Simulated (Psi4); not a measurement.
# MP2/def2-TZVPP (core potential) run of PbS (SMILES [S][Pb])

What is the energy change on altering one bond length of PbS at MP2/def2-TZVPP (core potential)? Input form: a Python script.

Program for the calculation: Psi4 1.11.

2 further runs of the same task are left out: 2 set aside as unsound or not needed.

## Step 1: The structure to begin with

PbS: 2 atoms, total charge 0, spin state singlet. SMILES: `[S][Pb]`. Geometry: the measured bond length.

Bond lengths: S1–Pb2 2.287 Å.

## Step 2: The energy at MP2/def2-TZVPP (core potential)

File run.py:

```python
import psi4

psi4.set_memory(1600000000)
psi4.set_num_threads(1)
psi4.core.set_output_file('run.log', False)

m = psi4.geometry("""
0 1
S      0.000000     0.000000     0.000000
Pb     0.000000     0.000000     2.286863
symmetry c1
no_reorient
no_com
""")

psi4.set_options({
    'basis': 'def2-TZVPP',
    'reference': 'rhf',
    'puream': True,
    'e_convergence': 1e-09,
    'd_convergence': 1e-08,
    'scf_type': 'pk',
    'num_frozen_docc': 9,
    'mp2_type': 'conv',
})

result = psi4.energy("mp2")
print('E =', round(result, 9))
for k, v in sorted(psi4.core.scalar_variables().items()):
    print(f'{k:45s} {v:18.10f}')
```

Launch:

```console
$ python run.py
```

run.log:

```text
[...]
    !!!  WARNING: ECP capability is in beta. Please check occupations closely.  !!!
[...]
  Running in c1 symmetry.
[...]
  Nuclear repulsion =   81.452355543747046
[...]
  Multiplicity = 1
[...]
  Nalpha       = 19
  Nbeta        = 19
[...]
    Number of basis functions: 92
[...]
 WARNING: Atomic UHF is not converging! Try casting from a smaller basis or call Rob at CCMST.
   -------------------------
[...]
   @RHF iter   1:  -589.28186239808247   -1.50065e+00   5.45065e-03 ADIIS/DIIS
[...]
   @RHF iter  14:  -589.41530072331898   -8.29914e-12   5.05295e-09 DIIS
[...]
    Orbital Energies [Eh]
    ---------------------
    Doubly Occupied:
       1A    -91.907466     2A     -8.910820     3A     -6.591242
       4A     -6.590376     5A     -6.590376     6A     -6.209061
       7A     -3.895600     8A     -3.895600     9A     -3.885425
      10A     -1.119803    11A     -1.117963    12A     -1.117963
      13A     -1.108176    14A     -1.108176    15A     -0.863229
      16A     -0.585555    17A     -0.344335    18A     -0.334451
      19A     -0.334451
[...]
  @RHF Final Energy:  -589.41530072331898
   => Energetics <=
    Nuclear Repulsion Energy =             81.4523555437470463
    One-Electron Energy =               -1048.7151721822865511
    Two-Electron Energy =                 377.8475159152206402
    Total Energy =                       -589.4153007233189783
[...]
 Multipole Moments:
 ------------------------------------------------------------------------------------
     Multipole            Electronic (a.u.)      Nuclear  (a.u.)        Total (a.u.)
 ------------------------------------------------------------------------------------
 L = 1.  Multiply by 2.5417464519 to convert [e a0] to [Debye]
 Dipole X            :          0.0000000            0.0000000            0.0000000
 Dipole Y            :         -0.0000001            0.0000000           -0.0000001
 Dipole Z            :        -93.0850469           95.0739846            1.9889378
 Magnitude           :                                                    1.9889378
[...]
	SCS-MP2 Total Energy (a.u.)        :  -589.93024630451032
	SOS-MP2 Total Energy (a.u.)        :  -589.90612662052081
	SCSN-MP2 Total Energy (a.u.)       :  -589.74200348072441
[...]
	SOS-PI-MP2 Total Energy (a.u.)     :  -589.94388245876712
[...]
	MP2 Total Energy (a.u.)            :  -589.97848567248957
[...]
```

Standard output:

```text
E = -589.978485672
CURRENT CORRELATION ENERGY                         -0.5631849492
CURRENT ENERGY                                   -589.9784856725
CURRENT REFERENCE ENERGY                         -589.4153007233
DD SOLVATION ENERGY                                 0.0000000000
HF KINETIC ENERGY                                 460.2107903817
HF POTENTIAL ENERGY                             -1049.6260911050
HF TOTAL ENERGY                                  -589.4153007233
HF VIRIAL RATIO                                     2.2807507191
MP2 CORRELATION ENERGY                             -0.5631849492
MP2 DOUBLES ENERGY                                 -0.5631849492
MP2 OPPOSITE-SPIN CORRELATION ENERGY               -0.3775583825
MP2 SAME-SPIN CORRELATION ENERGY                   -0.1856265667
MP2 SINGLES ENERGY                                  0.0000000000
MP2 TOTAL ENERGY                                 -589.9784856725
NUCLEAR REPULSION ENERGY                           81.4523555437
ONE-ELECTRON ENERGY                             -1048.7151721823
PCM POLARIZATION ENERGY                             0.0000000000
PE ENERGY                                           0.0000000000
SCF ITERATION ENERGY                             -589.4153007233
SCF ITERATIONS                                     14.0000000000
SCF TOTAL ENERGY                                 -589.4153007233
SCS(N)-MP2 CORRELATION ENERGY                      -0.3267027574
SCS(N)-MP2 TOTAL ENERGY                          -589.7420034807
SCS-MP2 CORRELATION ENERGY                         -0.5149455812
SCS-MP2 TOTAL ENERGY                             -589.9302463045
SCS-MP2-VDW CORRELATION ENERGY                     -0.5760880129
SCS-MP2-VDW TOTAL ENERGY                         -589.9913887362
SOS-MP2 CORRELATION ENERGY                         -0.4908258972
SOS-MP2 TOTAL ENERGY                             -589.9061266205
SOS-PI-MP2 CORRELATION ENERGY                      -0.5285817354
SOS-PI-MP2 TOTAL ENERGY                          -589.9438824588
TWO-ELECTRON ENERGY                               377.8475159152
```

It took 8.7 s on 1 thread of Intel Xeon Platinum 8488C (Sapphire Rapids), shared host; peak memory 0.5 GiB.

## Step 3: The distorted shape, same level

File calc.py:

```python
import psi4

psi4.set_memory('1600 MB')
psi4.set_num_threads(1)
psi4.core.set_output_file('output.dat', False)

m = psi4.geometry("""
S      0.000000     0.000000    -0.343037
Pb     0.000000     0.000000     2.286863
units angstrom
symmetry c1
no_reorient
no_com
""")

psi4.set_options({
    'puream': True,
    'e_convergence': 1e-09,
    'd_convergence': 1e-08,
    'scf_type': 'pk',
    'num_frozen_docc': 9,
    'mp2_type': 'conv',
})

result = psi4.energy('mp2/def2-TZVPP', molecule=m)
print(f'total energy {result:.8f} hartree = {result * 27.211386:.5f} eV')
for k, v in sorted(psi4.core.scalar_variables().items()):
    print(f'{k:45s} {v:18.10f}')
```

Launch:

```console
$ python calc.py
```

output.dat:

```text
[...]
    !!!  WARNING: ECP capability is in beta. Please check occupations closely.  !!!
[...]
  Running in c1 symmetry.
[...]
  Nuclear repulsion =   70.827931919784021
[...]
  Multiplicity = 1
[...]
  Nalpha       = 19
  Nbeta        = 19
[...]
    Number of basis functions: 92
[...]
 WARNING: Atomic UHF is not converging! Try casting from a smaller basis or call Rob at CCMST.
   -------------------------
[...]
   @RHF iter   1:  -589.21412152437574   -1.66196e+00   5.44428e-03 DIIS/ADIIS
[...]
   @RHF iter  15:  -589.37798938905246   -1.37561e-11   6.42024e-09 DIIS
[...]
    Orbital Energies [Eh]
    ---------------------
    Doubly Occupied:
       1A    -91.901291     2A     -8.899841     3A     -6.579876
       4A     -6.579437     5A     -6.579437     6A     -6.236109
       7A     -3.922782     8A     -3.922782     9A     -3.911320
      10A     -1.144837    11A     -1.144837    12A     -1.132467
      13A     -1.132467    14A     -1.131791    15A     -0.820371
      16A     -0.604374    17A     -0.325452    18A     -0.301568
      19A     -0.301568
[...]
  @RHF Final Energy:  -589.37798938905246
   => Energetics <=
    Nuclear Repulsion Energy =             70.8279319197840209
    One-Electron Energy =               -1027.2666276595634827
    Two-Electron Energy =                 367.0607063507269459
    Total Energy =                       -589.3779893890524590
[...]
 Multipole Moments:
 ------------------------------------------------------------------------------------
     Multipole            Electronic (a.u.)      Nuclear  (a.u.)        Total (a.u.)
 ------------------------------------------------------------------------------------
 L = 1.  Multiply by 2.5417464519 to convert [e a0] to [Debye]
 Dipole X            :         -0.0000001            0.0000000           -0.0000001
 Dipole Y            :          0.0000001            0.0000000            0.0000001
 Dipole Z            :        -81.8451344           84.7020489            2.8569145
 Magnitude           :                                                    2.8569145
[...]
	SCS-MP2 Total Energy (a.u.)        :  -589.90262756964376
	SOS-MP2 Total Energy (a.u.)        :  -589.87893066563254
	SCSN-MP2 Total Energy (a.u.)       :  -589.70656826841162
[...]
	SOS-PI-MP2 Total Energy (a.u.)     :  -589.91746460998490
[...]
	MP2 Total Energy (a.u.)            :  -589.95002137766608
[...]
```

The script printed:

```text
total energy -589.95002138 hartree = -16053.35775 eV
CURRENT CORRELATION ENERGY                         -0.5720319886
CURRENT ENERGY                                   -589.9500213777
CURRENT REFERENCE ENERGY                         -589.3779893891
DD SOLVATION ENERGY                                 0.0000000000
HF KINETIC ENERGY                                 459.8997486581
HF POTENTIAL ENERGY                             -1049.2777380471
HF TOTAL ENERGY                                  -589.3779893891
HF VIRIAL RATIO                                     2.2815357936
MP2 CORRELATION ENERGY                             -0.5720319886
MP2 DOUBLES ENERGY                                 -0.5720319886
MP2 OPPOSITE-SPIN CORRELATION ENERGY               -0.3853394435
MP2 SAME-SPIN CORRELATION ENERGY                   -0.1866925451
MP2 SINGLES ENERGY                                  0.0000000000
MP2 TOTAL ENERGY                                 -589.9500213777
NUCLEAR REPULSION ENERGY                           70.8279319198
ONE-ELECTRON ENERGY                             -1027.2666276596
PCM POLARIZATION ENERGY                             0.0000000000
PE ENERGY                                           0.0000000000
SCF ITERATION ENERGY                             -589.3779893891
SCF ITERATIONS                                     15.0000000000
SCF TOTAL ENERGY                                 -589.3779893891
SCS(N)-MP2 CORRELATION ENERGY                      -0.3285788794
SCS(N)-MP2 TOTAL ENERGY                          -589.7065682684
SCS-MP2 CORRELATION ENERGY                         -0.5246381806
SCS-MP2 TOTAL ENERGY                             -589.9026275696
SCS-MP2-VDW CORRELATION ENERGY                     -0.5865807603
SCS-MP2-VDW TOTAL ENERGY                         -589.9645701493
SOS-MP2 CORRELATION ENERGY                         -0.5009412766
SOS-MP2 TOTAL ENERGY                             -589.8789306656
SOS-PI-MP2 CORRELATION ENERGY                      -0.5394752209
SOS-PI-MP2 TOTAL ENERGY                          -589.9174646100
TWO-ELECTRON ENERGY                               367.0607063507
```

Run time: 8.4 s. Hardware: 1 thread of Intel Xeon Platinum 8488C (Sapphire Rapids), shared host; peak memory 0.49 GiB.

## Step 4: Summary of results

At MP2/def2-TZVPP (core potential), 9 core orbitals frozen:

```
                                                          quantity          value
                                         first shape: total energy  -589.97849 Eh
                  first shape: HOMO energy (Hartree–Fock orbitals)       -9.10 eV
                  first shape: LUMO energy (Hartree–Fock orbitals)        0.08 eV
                first shape: HOMO–LUMO gap (Hartree–Fock orbitals)        9.18 eV
          first shape: correlation energy (9 core orbitals frozen)     -563.2 mEh
                                     distorted shape: total energy  -589.95002 Eh
              distorted shape: HOMO energy (Hartree–Fock orbitals)       -8.21 eV
              distorted shape: LUMO energy (Hartree–Fock orbitals)       -0.60 eV
            distorted shape: HOMO–LUMO gap (Hartree–Fock orbitals)        7.60 eV
      distorted shape: correlation energy (9 core orbitals frozen)     -572.0 mEh
energy change with the S1–Pb2 bond stretched from 2.287 to 2.630 Å       0.775 eV
```

**Reading.** With the S1–Pb2 bond stretched from 2.287 to 2.630 Å the energy rises by 0.77 eV (74.7 kJ/mol). The first shape isn't relaxed at this level, so the change isn't measured from a minimum.
